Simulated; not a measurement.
# Ta2W3: a trial structure relaxed

The task: take a trial cell of Ta2W3 to zero force and stress.

Method: DFT PBE, scalar-relativistic, plane waves, PAW.

1 further run of the same task is left out (it didn't finish).

## Step 1: The structure to begin with

The structure is cubic, space group Pm-3m (No. 221). Conventional cell: a = 4.381 Å, b = 4.381 Å, c = 4.381 Å, α = 90.00°, β = 90.00°, γ = 90.00°. Around Ta (site symmetry m-3m) lie 12 W at 3.10 Å. Ta (site symmetry m-3m) has 6 W at 2.19 Å as nearest neighbours. Around W (site symmetry 4/mmm) lie 2 Ta at 2.19 Å.

Structure file:

```xyz
5
Lattice="4.3806 0.0000 0.0000 0.0000 4.3806 0.0000 0.0000 0.0000 4.3806" Properties=species:S:1:pos:R:3 pbc="T T T"
Ta    0.0000    0.0000    0.0000
Ta    2.1903    2.1903    2.1903
W     0.0000    2.1903    2.1903
W     2.1903    0.0000    2.1903
W     2.1903    2.1903    0.0000
```

Recipe of the guess: random cell by space group and Wyckoff sites (Pm-3m, No. 221). Lengths come from tabulated atomic sizes and are only a guess.

## Step 2: Probe: one point on a coarse mesh

input.yaml

```yaml
crystal:
  lattice:
    - [4.38062864, 0.0, 0.0]
    - [0.0, 4.38062864, 0.0]
    - [0.0, 0.0, 4.38062864]
  atoms:
    - { symbol: Ta, position: [0.0, 0.0, 0.0] }
    - { symbol: Ta, position: [0.5, 0.5, 0.5] }
    - { symbol: W, position: [0.0, 0.5, 0.5] }
    - { symbol: W, position: [0.5, 0.0, 0.5] }
    - { symbol: W, position: [0.5, 0.5, 0.0] }
basis:
  ecutwfc: 420
kpoints:
  mp_grid: { grid: [4, 4, 4] }
hamiltonian:
  xc: pbe
scf:
  occupations: { method: gaussian, width: 0.1 }
  lower_state_search: "off"
output:
  forces: true
  stress: true
  eigenvalues: true
```

The run is started by

```
> dft run input.yaml --threads 1 --pin off --max-ram 2560MiB --backend cpu --events-out ev --progress --plain --runs-dir out
```

What it wrote, shortened:

```text
Warning: RAYON_NUM_THREADS=1 ignored (pool sized by the plan → 1); use --threads N
[...]
Pseudopotentials: kind: paw
Pseudopotential: Ta, paw, valence charge 13, recommended cutoff 420 eV (normal), Ta.paw
Pseudopotential: W, paw, valence charge 14, recommended cutoff 420 eV (normal), W.paw
Functional definition: PBE
[...]
Crystal: 5 atoms, lattice volume = 84.064 Å³
Basis set: ecut = 420 eV, 1647 PW (Γ), exchange–correlation on 60×60×60 points (8 copies of the dense FFT grid, shifted against one another)
Bands: 41, of which v1, the nominal top of the filled ones, is band 34 counted from 1 (33 counted from 0)
Symmetry: 48 space group operations
Space group: Pm-3m (ITA 221), of the structure as read, at distance tolerance 4.4e-5 Å
[...]
SCF converged after 7 iterations
Free energy (F): -51005.020966 eV
[...]
E sigma→0 (E₀):  -51005.017684 eV
Entropy (-TS):   -0.006564 eV (-1.313 meV/atom)
Fermi energy:    20.673138 eV
[...]
--- Forces (eV/Å), atoms counted from 1 ---
  atom   1  Ta    -0.00000000     0.00000000    -0.00000000
  atom   2  Ta     0.00000000     0.00000000     0.00000000
  atom   3  W      0.00000000    -0.00000000    -0.00000000
  atom   4  W      0.00000000    -0.00000000    -0.00000000
  atom   5  W      0.00000000     0.00000000    -0.00000000
[...]
--- Stress (GPa, compression-positive) ---
       53.980788      -0.000000       0.000000
       -0.000000      53.980788       0.000000
        0.000000       0.000000      53.980788
  P = ⅓ Tr σ = 53.9808 GPa (539.808 kbar)
--- Band table (eV; the first three rows and the last of 10) ---
[...]
```

Wall time 1.4 s (1 thread of Intel Xeon Platinum 8488C (Sapphire Rapids), shared host); peak memory 0.38 GiB.

Read-out: pressure 54.0 GPa, largest force 0.00 eV/Å, gap on this mesh none (metal). A guess like this is first relaxed loosely on the coarse mesh.

(Continued in part 2 of 3.)
